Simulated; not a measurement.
# Al2C3: a trial structure relaxed, part 2 of 2

Where does this trial cell of Al2C3 go when cell and atoms are let free?

DFT PBE, scalar-relativistic, plane waves, PAW. Earlier steps stand in the parts before.

## Step 5: Spin check on a coarse mesh

Input file input.yaml:

```yaml
crystal:
  lattice:
    - [3.6397249671, 0.0, 0.0]
    - [-1.8198624835, 3.1520942843, 0.0]
    - [0.0, 0.0, 5.2141925482]
  atoms:
    - { symbol: Al, position: [0.0, 0.0, 0.7464756662] }
    - { symbol: Al, position: [0.0, 0.0, 0.2535243338] }
    - { symbol: C, position: [0.5, 0.0, 0.0], spin: 1.0 }
    - { symbol: C, position: [0.0, 0.5, 0.0], spin: 1.0 }
    - { symbol: C, position: [0.5, 0.5, 0.0], spin: 1.0 }
basis:
  ecutwfc: 420
kpoints:
  mp_grid: { grid: [6, 6, 4] }
hamiltonian:
  xc: pbe
scf:
  occupations: { method: gaussian, width: 0.1 }
  lower_state_search: "off"
output:
  forces: true
  stress: true
  eigenvalues: true
  populations: true
magnetization:
  spin_polarized: true
```

Started as:

```sh
> dft run input.yaml --threads 1 --pin off --max-ram 2560MiB --backend cpu --events-out ev --progress --plain --runs-dir out
```

What it wrote, cut to the lines that bear on the results:

```text
[...]
SCF converged after 18 iterations
Magnetization: -0.0000 μB (9.0000 up, 9.0000 down)
Absolute magnetization: 0.0000 μB (∫|ρ↑−ρ↓|, with the PAW one-centre terms)
Spin contamination: 0.0000 ħ² per cell (⟨S²⟩ above its minimum at these occupations)
[...]
  k-point 0 ↑: bands = ["-10.1757", "-1.0880", "-0.4964", "1.2359", "1.2359", "2.1240", "2.5489", "2.5489", "8.9902", "9.0249", "9.0249", "12.6602", "14.2002", "14.2002", "14.4776", "14.4776"]
[...]
--- Löwdin populations: 5 sites ---
  site symbol       q [e]    m [muB]
     0     Al      2.3033     0.0000
     1     Al      2.3033     0.0000
     2      C      4.3990    -0.0000
     3      C      4.3990    -0.0000
     4      C      4.3990    -0.0000
  spilling = 0.010911 (of n_electrons = 18.000000)
```

Run time: 7.1 s. Hardware: 1 thread of Intel Xeon at 2.70GHz, shared host; peak memory 0.33 GiB.

By site:

```
atom  Löwdin electrons
 Al1              2.30
 Al2              2.30
  C3              4.40
  C4              4.40
  C5              4.40
```

The Löwdin counts miss 0.20 of the 18 electrons, which the atomic orbitals do not span, so they are no charges.

The same cell is solved with trial moments on C. The largest site moment that stays is 0.00 μB and the cell's total 0.00 μB. The workflow keeps spin only above 0.25 μB on a site, so the next run goes without spin.

## Step 6: Relaxation on the finer mesh

The end of the coarse run is made exact in the group found at a tolerance of 0.06 Å and reduced to its primitive cell.

Input file input.yaml:

```yaml
crystal:
  lattice:
    - [3.6397249671, 0.0, 0.0]
    - [-1.8198624835, 3.1520942843, 0.0]
    - [0.0, 0.0, 5.2141925482]
  atoms:
    - { symbol: Al, position: [0.0, 0.0, 0.7464756662] }
    - { symbol: Al, position: [0.0, 0.0, 0.2535243338] }
    - { symbol: C, position: [0.5, 0.0, 0.0] }
    - { symbol: C, position: [0.0, 0.5, 0.0] }
    - { symbol: C, position: [0.5, 0.5, 0.0] }
basis:
  ecutwfc: 420
kpoints:
  mp_grid: { grid: [12, 12, 8] }
hamiltonian:
  xc: pbe
scf:
  occupations: { method: gaussian, width: 0.1 }
output:
  forces: true
  stress: true
  eigenvalues: true
  write_density: true
  write_potential: true
  elf: true
  volumetric_format: npy
relax:
  adjacent_minimum: "off"
  f_tol: 0.01
  max_steps: 80
  cell: { stress_tol: 0.05 }
```

Started as:

```sh
> dft run input.yaml --threads 1 --pin off --max-ram 2560MiB --backend cpu --events-out ev --progress --plain --runs-dir out
```

What it wrote:

```text
Warning: RAYON_NUM_THREADS=1 ignored (pool sized by the plan → 1); use --threads N
[... 9 set-up lines as earlier in the session ...]
Crystal: 5 atoms, lattice volume = 59.821 Å³
Basis set: ecut = 420 eV, 1157 PW (Γ), exchange–correlation on 50×50×72 points (8 copies of the dense FFT grid, shifted against one another)
Bands: 14, of which v1, the nominal top of the filled ones, is band 9 counted from 1 (8 counted from 0)
[... 1 set-up line as earlier in the session ...]
Space group: P6/mmm (ITA 191), of the structure as read, at distance tolerance 3.9e-5 Å
k-points: 95 of 1152
[... 8 set-up lines as earlier in the session ...]
SCF iter   1: F=—  HF=-1818.474025 eV  |F-HF|=—  |Δ(HF+E_count)|=         —  Δρ=1.22e-2  dr2=1.81e-1  ethr=1.77e-3  ⟨swp⟩=6.0  Hψ=8046  notcnv=0
preconditioner: auto → none  [metal: Δε(μ)=0.037 eV  Ē_g=10.109 eV  σ=0.100 eV  W_gap=0.20  n_scr=8 (ndim 8)  ℏωp=20.4 eV  f_vac=0.000  D(μ)=1.43/eV (n_scr^D=8)  sad-step TF]
SCF iter   2: F=—  HF=-1818.455907 eV  |F-HF|=—  |Δ(HF+E_count)|=   1.81e-2  Δρ=8.32e-3  dr2=1.02e-1  ethr=1.01e-3  ⟨swp⟩=1.0  Hψ=2090  notcnv=0
SCF iter   3: F=—  HF=-1818.434256 eV  |F-HF|=—  |Δ(HF+E_count)|=   2.17e-2  Δρ=1.34e-3  dr2=3.02e-3  ethr=5.64e-4  ⟨swp⟩=2.1  Hψ=2085  notcnv=0
SCF iter   4: F=—  HF=-1818.433773 eV  |F-HF|=—  |Δ(HF+E_count)|=   4.83e-4  Δρ=2.63e-4  dr2=2.53e-5  ethr=1.68e-5  ⟨swp⟩=2.4  Hψ=2687  notcnv=0  defer=49
SCF iter   5: F=—  HF=-1818.433774 eV  |F-HF|=—  |Δ(HF+E_count)|=   1.03e-6  Δρ=7.12e-5  dr2=1.13e-6  ethr=1.41e-7  ⟨swp⟩=2.1  Hψ=2027  notcnv=0  defer=61
SCF iter   6: F=-1818.433775 eV  HF=-1818.433775 eV  |F-HF|=1.90e-8  |Δ(HF+E_count)|=   1.16e-6  Δρ=9.76e-6  dr2=4.23e-8  ethr=5.56e-10  ⟨swp⟩=12.7  Hψ=10404  notcnv=0
SCF 1 converged in 6 iterations: F = -1818.433775 eV  dr2 = 4.23e-8
relax step   1: F+E_penalty+E_count = -1818.43377509 eV  Δ(F+E_penalty+E_count) = +0.000e0 eV  max|allowed force component| = 3.926e-1 eV/Å  Δτ_max = 0.0000 Å  P = -1.712 GPa  Ω = 59.821 Å³  (6 SCF iters, dr2 threshold 1.00e-7 eV, accepted)
Crystal: 5 atoms, lattice volume = 59.247 Å³
Basis set: ecut = 420 eV, 1145 PW (Γ), exchange–correlation on 50×50×72 points (8 copies of the dense FFT grid, shifted against one another)
[... 2 set-up lines as earlier in the session ...]
iter 1 solved again at ethr=3.74e-5 eV; its pass at ethr=3.10e-3 eV (dr2=6.73e-3 eV) is discarded
SCF iter   1: F=—  HF=-1818.465190 eV  |F-HF|=—  |Δ(HF+E_count)|=         —  Δρ=1.95e-3  dr2=6.60e-3  ethr=3.74e-5  ⟨swp⟩=1.0  Hψ=9746  notcnv=0
preconditioner: auto → none  [metal: Δε(μ)=0.017 eV  Ē_g=10.072 eV  σ=0.100 eV  W_gap=0.09  n_scr=8 (ndim 8)  ℏωp=20.5 eV  f_vac=0.000  D(μ)=2.38/eV (n_scr^D=22)]
SCF iter   2: F=—  HF=-1818.463817 eV  |F-HF|=—  |Δ(HF+E_count)|=   1.37e-3  Δρ=5.83e-4  dr2=2.68e-4  ethr=3.67e-5  ⟨swp⟩=2.3  Hψ=1769  notcnv=0
SCF iter   3: F=—  HF=-1818.463833 eV  |F-HF|=—  |Δ(HF+E_count)|=   1.60e-5  Δρ=2.91e-4  dr2=3.14e-5  ethr=1.49e-6  ⟨swp⟩=2.1  Hψ=1895  notcnv=0
SCF iter   4: F=—  HF=-1818.463839 eV  |F-HF|=—  |Δ(HF+E_count)|=   6.50e-6  Δρ=4.12e-5  dr2=6.73e-7  ethr=1.74e-7  ⟨swp⟩=2.1  Hψ=1961  notcnv=0
iter 5 did not close the SCF: its close was put off for the readings that it lacked (scf_convergence_deferred on its scf_iter line)
SCF iter   5: F=-1818.463840 eV  HF=-1818.463840 eV  |F-HF|=5.22e-9  |Δ(HF+E_count)|=   2.80e-7  Δρ=5.00e-6  dr2=1.27e-8  ethr=3.74e-9  ⟨swp⟩=2.5  Hψ=2109  notcnv=0
SCF iter   6: F=-1818.463840 eV  HF=-1818.463840 eV  |F-HF|=9.64e-11  |Δ(HF+E_count)|=   9.28e-9  Δρ=4.00e-7  dr2=6.77e-11  ethr=7.06e-11  ⟨swp⟩=5.9  Hψ=7831  notcnv=0
SCF 2 converged in 6 iterations: F = -1818.463840 eV  dr2 = 6.77e-11
relax step   2: F+E_penalty+E_count = -1818.46383972 eV  Δ(F+E_penalty+E_count) = -3.006e-2 eV  max|allowed force component| = 1.937e-1 eV/Å  Δτ_max = 0.0162 Å  P = -0.947 GPa  Ω = 59.247 Å³  energy of the carried Pulay correction = +9.793e-4 eV  (6 SCF iters, dr2 threshold 5.00e-7 eV, accepted)
Crystal: 5 atoms, lattice volume = 58.641 Å³
Basis set: ecut = 420 eV, 1139 PW (Γ), exchange–correlation on 50×50×72 points (8 copies of the dense FFT grid, shifted against one another)
iter 1 solved again at ethr=8.72e-5 eV; its pass at ethr=3.10e-3 eV (dr2=1.57e-2 eV) is discarded
SCF iter   1: F=—  HF=-1818.483215 eV  |F-HF|=—  |Δ(HF+E_count)|=         —  Δρ=2.36e-3  dr2=1.51e-2  ethr=8.72e-5  ⟨swp⟩=1.0  Hψ=9593  notcnv=0
preconditioner: auto → none  [metal: Δε(μ)=0.001 eV  Ē_g=10.154 eV  σ=0.100 eV  W_gap=0.01  n_scr=8 (ndim 8)  ℏωp=20.6 eV  f_vac=0.000  D(μ)=2.69/eV (n_scr^D=22)]
SCF iter   2: F=—  HF=-1818.480319 eV  |F-HF|=—  |Δ(HF+E_count)|=   2.90e-3  Δρ=8.43e-4  dr2=7.44e-4  ethr=8.41e-5  ⟨swp⟩=2.1  Hψ=1646  notcnv=0
SCF iter   3: F=—  HF=-1818.480212 eV  |F-HF|=—  |Δ(HF+E_count)|=   1.07e-4  Δρ=3.54e-4  dr2=7.38e-5  ethr=4.13e-6  ⟨swp⟩=2.4  Hψ=2010  notcnv=0
SCF iter   4: F=—  HF=-1818.480291 eV  |F-HF|=—  |Δ(HF+E_count)|=   7.89e-5  Δρ=6.11e-5  dr2=2.01e-6  ethr=4.10e-7  ⟨swp⟩=1.6  Hψ=1653  notcnv=0
iter 5 did not close the SCF: its close was put off for the readings that it lacked (scf_convergence_deferred on its scf_iter line)
SCF iter   5: F=-1818.480292 eV  HF=-1818.480292 eV  |F-HF|=7.17e-9  |Δ(HF+E_count)|=   6.20e-7  Δρ=1.16e-5  dr2=8.15e-8  ethr=1.12e-8  ⟨swp⟩=2.4  Hψ=2160  notcnv=0
SCF iter   6: F=-1818.480292 eV  HF=-1818.480292 eV  |F-HF|=3.83e-9  |Δ(HF+E_count)|=   2.38e-8  Δρ=1.65e-6  dr2=5.47e-9  ethr=4.53e-10  ⟨swp⟩=6.6  Hψ=8352  notcnv=0
the search or the solves at the SCF's close seem to have found levels that the self-consistency loop had missed (the run counts 1). By its estimate they hold under 1e-12 electrons; where the run keeps them, the occupations were computed again with them
SCF 3 converged in 6 iterations: F = -1818.480292 eV  dr2 = 5.47e-9
relax step   3: F+E_penalty+E_count = -1818.48029200 eV  Δ(F+E_penalty+E_count) = -1.645e-2 eV  max|allowed force component| = 9.405e-2 eV/Å  Δτ_max = 0.0162 Å  P = -0.118 GPa  Ω = 58.641 Å³  energy of the carried Pulay correction = +2.023e-3 eV  (6 SCF iters, dr2 threshold 5.00e-7 eV, accepted)
[... 12 lines left out ...]
relax step   4: F+E_penalty+E_count = -1818.48135128 eV  Δ(F+E_penalty+E_count) = -1.059e-3 eV  max|allowed force component| = 6.172e-2 eV/Å  Δτ_max = 0.0098 Å  P = +0.077 GPa  Ω = 58.376 Å³  energy of the carried Pulay correction = +2.485e-3 eV  (6 SCF iters, dr2 threshold 5.00e-7 eV, accepted)
[... 12 lines left out ...]
relax step   5: F+E_penalty+E_count = -1818.48145932 eV  Δ(F+E_penalty+E_count) = -1.080e-4 eV  max|allowed force component| = 1.440e-3 eV/Å  Δτ_max = 0.0033 Å  P = +0.021 GPa  Ω = 58.459 Å³  energy of the carried Pulay correction = +2.340e-3 eV  (6 SCF iters, dr2 threshold 2.38e-7 eV, accepted)
[... 12 lines left out ...]
relax step   6: F+E_penalty+E_count = -1818.48144317 eV  Δ(F+E_penalty+E_count) = +1.616e-5 eV  max|allowed force component| = 5.149e-4 eV/Å  Δτ_max = 0.0001 Å  P = -0.005 GPa  Ω = 58.470 Å³  energy of the carried Pulay correction = +2.321e-3 eV  (6 SCF iters, accepted)
[... 11 lines left out ...]
relax step   7: F+E_penalty+E_count = -1818.47997662 eV  Δ(F+E_penalty+E_count) = +1.467e-3 eV  max|allowed force component| = 6.467e-4 eV/Å  Δτ_max = 0.0000 Å  P = -0.034 GPa  Ω = 58.470 Å³  stress off target by 7.81e-2 GPa  SCF on the basis re-selected at this cell (its energy is not comparable with the rows above)  (6 SCF iters)
[... 13 lines left out ...]
relax step   8: F+E_penalty+E_count = -1818.48003044 eV  Δ(F+E_penalty+E_count) = -5.382e-5 eV  max|allowed force component| = 1.497e-4 eV/Å  Δτ_max = 0.0003 Å  P = +0.004 GPa  Ω = 58.447 Å³  energy of the carried Pulay correction = +3.890e-5 eV  (6 SCF iters, accepted)
iter 1 solved again at ethr=8.73e-8 eV; its pass at ethr=3.10e-3 eV (dr2=1.57e-5 eV) is discarded
SCF iter   1: F=—  HF=-1818.480020 eV  |F-HF|=—  |Δ(HF+E_count)|=         —  Δρ=3.19e-6  dr2=5.46e-9  ethr=8.73e-8  ⟨swp⟩=3.3  Hψ=11968  notcnv=0
preconditioner: auto → none  [metal: Δε(μ)=0.014 eV  Ē_g=10.202 eV  σ=0.100 eV  W_gap=0.08  n_scr=8 (ndim 8)  ℏωp=20.6 eV  f_vac=0.000  D(μ)=2.73/eV (n_scr^D=22)]
SCF iter   2: F=—  HF=-1818.480032 eV  |F-HF|=—  |Δ(HF+E_count)|=   1.16e-5  Δρ=2.00e-6  dr2=5.17e-9  ethr=3.03e-11  ⟨swp⟩=3.1  Hψ=2793  notcnv=0
SCF iter   3: F=—  HF=-1818.480032 eV  |F-HF|=—  |Δ(HF+E_count)|=  5.13e-10  Δρ=1.31e-6  dr2=1.22e-9  ethr=2.87e-11  ⟨swp⟩=1.0  Hψ=1330  notcnv=0
SCF iter   4: F=—  HF=-1818.480032 eV  |F-HF|=—  |Δ(HF+E_count)|=  3.04e-10  Δρ=4.68e-7  dr2=7.10e-11  ethr=6.76e-12  ⟨swp⟩=1.8  Hψ=1594  notcnv=0
iter 5 did not close the SCF: its close was put off for the readings that it lacked (scf_convergence_deferred on its scf_iter line)
SCF iter   5: F=-1818.480032 eV  HF=-1818.480032 eV  |F-HF|=1.82e-12  |Δ(HF+E_count)|=  1.03e-10  Δρ=3.72e-8  dr2=2.07e-12  ethr=1.00e-12  ⟨swp⟩=2.4  Hψ=1982  notcnv=0
SCF iter   6: F=-1818.480032 eV  HF=-1818.480032 eV  |F-HF|=6.82e-13  |Δ(HF+E_count)|=  4.55e-13  Δρ=1.32e-8  dr2=1.85e-13  ethr=1.00e-12  ⟨swp⟩=3.8  Hψ=5002  notcnv=0
SCF 9 converged in 6 iterations: F = -1818.480032 eV  dr2 = 1.85e-13
relax step   9: F+E_penalty+E_count = -1818.48003154 eV  Δ(F+E_penalty+E_count) = -1.096e-6 eV  max|allowed force component| = 1.264e-4 eV/Å  Δτ_max = 0.0000 Å  P = +0.004 GPa  Ω = 58.447 Å³  stress off target by 5.47e-3 GPa  SCF on the basis re-selected at this cell (its energy is not comparable with the rows above)  (6 SCF iters)
basis re-selected at this cell: Δ(F+E_penalty+E_count) = -1.096e-6 eV, ΔP = -0.000 GPa vs the last step (what re-selecting the basis moved, of the pressure what is left beyond the Pulay correction that the steps carried, after the strain that the cell walked since its last selection, with what the two solves' SCF thresholds leave and, on support functions, any second-order correction that the steps lacked; it is no measure of the basis error at this ecutwfc). This SCF's stress stands 5.47e-3 GPa from its target on what of the cell is left free (relax.cell.stress_tol is 5.00e-2 GPa) and its largest allowed force component is 1.26e-4 eV/Å (relax.f_tol is 1.00e-2 eV/Å): within both
SCF converged after 6 iterations
Free energy (F): -1818.480032 eV
Harris-Foulkes:  -1818.480032 eV  (|F-HF|=6.82e-13)
Internal energy: -1818.466384 eV  (E = F + TS)
E sigma→0 (E₀):  -1818.473208 eV
Entropy (-TS):   -0.013648 eV (-2.730 meV/atom)
Fermi energy:    8.151835 eV
--- Per-component energies (eV) ---
  E_band       = 18.450172
  E_kinetic    = 306.673879
  E_local      = -633.418524  (includes V_loc(G=0)·N_el)
  E_nonlocal   = 101.027731
  E_hartree    = 251.485952
  E_xc         = -222.372071
  E_vxc        = -235.114199  (∫ρ·V_xc dr)
  E_paw        = -1229.453574  (= ΣΔE_a)
  E_vpaw       = -23.690641  (= ΣTr[D̂ρ^β])
  E_aug_tail   = 0.000011  (compensation charges beyond the density's cutoff)
  E_ewald      = -392.409787
  E_smearing   = -0.013648  (= −TS)
  E_closure    = 0.000000  (closes the sum)
  Σ components = -1818.480032   (vs F -1818.480032, Δ=0.00e0)
--- Forces (eV/Å), atoms counted from 1 ---
  atom   1  Al     0.00000000     0.00000000    -0.00012642
  atom   2  Al     0.00000000     0.00000000     0.00012642
  atom   3  C     -0.00000000     0.00000000     0.00000000
  atom   4  C     -0.00000000     0.00000000     0.00000000
  atom   5  C     -0.00000000    -0.00000000     0.00000000
  max |Σ_I F_I| component: 6.31e-30 eV/Å
--- Stress (GPa, compression-positive) ---
        0.005474       0.000000       0.000000
        0.000000       0.005474       0.000000
       -0.000000       0.000000       0.000732
  P = ⅓ Tr σ = 0.0039 GPa (0.039 kbar)
--- Band table (eV; the first three rows and the last of 95) ---
  k-point 0: bands = ["-10.4121", "-1.4106", "-0.6960", "1.4200", "1.4200", "2.1105", "3.0509", "3.0509", "9.3541", "9.3541", "9.7259", "12.3766", "14.5308", "14.6994"]
  k-point 1: bands = ["-10.4083", "-1.4102", "-0.8633", "1.4213", "1.4213", "2.4407", "3.0532", "3.0532", "9.3370", "9.3370", "9.6668", "11.5915", "14.0705", "14.0705"]
  k-point 2: bands = ["-10.3991", "-1.4093", "-1.1830", "1.4244", "1.4244", "3.0586", "3.0586", "3.2269", "9.2704", "9.2961", "9.2961", "10.6031", "13.5336", "13.5336"]
  k-point 94: bands = ["-6.9240", "-6.9240", "-4.3772", "2.8955", "2.8955", "3.5158", "4.9357", "4.9357", "8.6844", "9.5960", "10.6188", "10.6188", "12.3559", "12.7817"]
--- Relaxed structure (7 steps of the walk, 7 accepted, 2 SCFs on fresh bases) ---
  F+E_penalty+E_count = -1818.48003154 eV   max|allowed force component| = 1.264e-4 eV/Å   (the final SCF, on the basis selected at the relaxed cell)
  cell:  # Å, volume = 58.4471 Å³
    - [3.5656934563422897, -2.8280317912246297e-11, 6.27324362274377e-34]
    - [-1.7828467281466533, 3.087981115314502, 2.4803432517138543e-33]
    - [-2.5676900980739178e-34, 4.621842176533052e-33, 5.308164835482744]
  atoms:
    - { symbol: Al, position: [2.217942405748537e-34, 3.2895297611411434e-34, 0.7389044409254587] }
    - { symbol: Al, position: [-3.7387115868559745e-35, -2.0054150764623997e-36, 0.2610955590745414] }
    - { symbol: C, position: [0.49999999999999994, 1.556086333753005e-54, -1.0396644949943114e-21] }
    - { symbol: C, position: [5.551115123125783e-17, 0.49999999999999994, -1.039664494994317e-21] }
    - { symbol: C, position: [0.5, 0.49999999999999994, -1.0396644949943453e-21] }
```

Wall time 67 s (1 thread of Intel Xeon at 2.70GHz, shared host); peak memory 0.41 GiB.

The steps of the relaxation:

| step | energy from step 1 (eV/cell) | largest force component (eV/Å) | pressure (GPa) | volume (Å³) |
| --- | --- | --- | --- | --- |
| 1 | 0.0000 | 0.3926 | -1.71 | 59.82 |
| 2 | -0.0301 | 0.1937 | -0.95 | 59.25 |
| 3 | -0.0465 | 0.0940 | -0.12 | 58.64 |
| 4 | -0.0476 | 0.0617 | 0.08 | 58.38 |
| 5 | -0.0477 | 0.0014 | 0.02 | 58.46 |
| 6 | -0.0477 | 0.0005 | -0.01 | 58.47 |
| 7 | -0.0462 | 0.0006 | -0.03 | 58.47 |
| 8 | -0.0463 | 0.0001 | 0.00 | 58.45 |
| 9 | -0.0463 | 0.0001 | 0.00 | 58.45 |

Step 1 is the start. Steps 7, 9 each repeat the geometry before them on a plane-wave basis chosen anew, so the energy can jump there without any move.

|  | before | after | change |
| --- | --- | --- | --- |
| a (Å) | 3.640 | 3.566 | -2.0 % |
| b (Å) | 3.640 | 3.566 | -2.0 % |
| c (Å) | 5.214 | 5.308 | +1.8 % |
| volume (Å³/atom) | 11.96 | 11.69 | -2.3 % |
| shortest distance (Å) | 1.820 | 1.783 | -2.0 % |
| space group (0.01 Å) | P6/mmm | P6/mmm | same |

The run keeps the 24 symmetry operations of the start, so it could not have lowered the symmetry.

Density in a lattice plane of the grid's cell (edges 3.57 and 5.31 Å, at 0.000 of the third edge), which holds Al and C.

Ten even steps from '0' (0.05 e/Å³) to '9' (1.74 e/Å³):
```
0011247999742110
0011235676532110
0001122333221100
0000111111111000
0000000000000000
0000000000000000
0000000000000000
1110000000000011
1111000000000111
1110000000000011
1111000000000111
1110000000000011
0000000000000000
0000000000000000
0000000000000000
0000111111111000
0001122333221100
0011235676532110
0011247999742110
0001258999852100
```
Columns run along the first of these edges and rows up along the second, over one cell in 16 and 20 even steps from the bottom left corner. Atoms in the plane (fractional): Al at (0.00, 0.74), Al at (1.00, 0.26), C at (0.50, 1.00).

ELF in the same plane.

Ten even steps from ' ' (0.01) to '@' (0.98):
```
  ....--++##**==--==**##++--....
  ..::==++##%%%%##%%%%##++==::..
    ..==**##%%%%%%%%%%##**==..  
..    --++******##******++--    
::..  ..--==============--..  ..
..    ..------::::::------..    
..::--======::......::======--::
%%%%%%%%##++--......--++##%%%%%%
@@@@@@@@%%**--......--**%%@@@@@@
@@@@@@@@%%**==::..::==**%%@@@@@@
@@@@@@@@%%**--......--**%%@@@@@@
%%%%%%%%##++--......--++##%%%%%%
..::--======::......::======--::
..    ..------::::::------..    
::..  ..--==============--..  ..
..    --++******##******++--    
    ..==**##%%%%%%%%%%##**==..  
  ..::==++##%%%%##%%%%##++==::..
  ....--++##**==--==**##++--....
  ....--++**++..  ..++**++--....
```
Columns run along the first of these edges and rows up along the second, over one cell in 16 and 20 even steps from the bottom left corner. Atoms in the plane (fractional): Al at (0.00, 0.74), Al at (1.00, 0.26), C at (0.50, 1.00).

Both are smooth fields of the valence electrons: close to the nuclei they are not physical.

The highest ELF values outside the cores: 0.98 on the Al–Al line, 1.2 Å from Al; 0.85 beside C, off the lines to its neighbours, 0.8 Å from C.

## Step 7: Changed: ecutrho_ratio 8

Input file input.yaml:

```yaml
crystal:
  lattice:
    - [3.5656934563, 0.0, 0.0]
    - [-1.7828467281, 3.0879811153, 0.0]
    - [0.0, 0.0, 5.3081648355]
  atoms:
    - { symbol: Al, position: [0.0, 0.0, 0.7389044409] }
    - { symbol: Al, position: [0.0, 0.0, 0.2610955591] }
    - { symbol: C, position: [0.5, 0.0, 0.0] }
    - { symbol: C, position: [0.0, 0.5, 0.0] }
    - { symbol: C, position: [0.5, 0.5, 0.0] }
basis:
  ecutwfc: 420
  ecutrho_ratio: 8
kpoints:
  mp_grid: { grid: [12, 12, 8] }
hamiltonian:
  xc: pbe
scf:
  occupations: { method: gaussian, width: 0.1 }
output:
  forces: true
  eigenvalues: true
  stress: true
```

Started as:

```sh
> dft run input.yaml --threads 1 --pin off --max-ram 2560MiB --backend cpu --events-out ev --progress --plain --runs-dir out
```

What it wrote, cut to the lines that bear on the results:

```text
Warning: RAYON_NUM_THREADS=1 ignored (pool sized by the plan → 1); use --threads N
[...]
[... 4 set-up lines as earlier in the session ...]
[...]
Crystal: 5 atoms, lattice volume = 58.447 Å³
[...]
  atom   4  C      0.00000000     0.00000000     0.00000000
  atom   5  C      0.00000000    -0.00000000     0.00000000
[...]
--- Stress (GPa, compression-positive) ---
        0.005360       0.000000       0.000000
       -0.000000       0.005360       0.000000
        0.000000       0.000000       0.001337
  P = ⅓ Tr σ = 0.0040 GPa (0.040 kbar)
--- Band table (eV; the first three rows and the last of 95) ---
  k-point 0: bands = ["-10.4120", "-1.4105", "-0.6959", "1.4201", "1.4201", "2.1105", "3.0510", "3.0510", "9.3542", "9.3542", "9.7261", "12.3766", "14.5308", "14.6993"]
[...]
```

It took 7 s on 1 thread of Intel Xeon at 2.70GHz, shared host; peak memory 0.42 GiB.

| run | ending | energy change | pressure (GPa) | gap (eV) | force (eV/Å) | cycles | time |
| --- | --- | --- | --- | --- | --- | --- | --- |
| step 6 | converged | 0 | 0.0 | 0.00 | 0.00 | - | 67 s |
| variant | converged | 0.0 meV/atom | 0.0 | 0.00 | 0.00 | 6 | 7 s |

Changing the numerical grids hardly moves the energy: 0.0 meV/atom.

## Step 8: Results

The summary covers parts 1 to 2. Changes of volume or cell count from the first structure of part 1.

```
                              quantity                                                                       value
symmetry at the end (tolerance 0.05 Å)                                                space group P6/mmm (No. 191)
                     conventional cell  a = 3.566 Å, b = 3.566 Å, c = 5.308 Å, α = 90.00°, β = 90.00°, γ = 120.00°
                                volume                                                               11.69 Å³/atom
              energy over the elements                                                               +1.87 eV/atom
                       gap on the mesh                                                                none (metal)
```

The space group P6/mmm (No. 191) is kept, and the volume per atom shrinks by 24.9 % from the first guess. The formation energy is positive, so the separate elements lie lower. No finished test with a distortion of lower symmetry is shown, so the end may be a saddle point. Other magnetic orders were not searched.
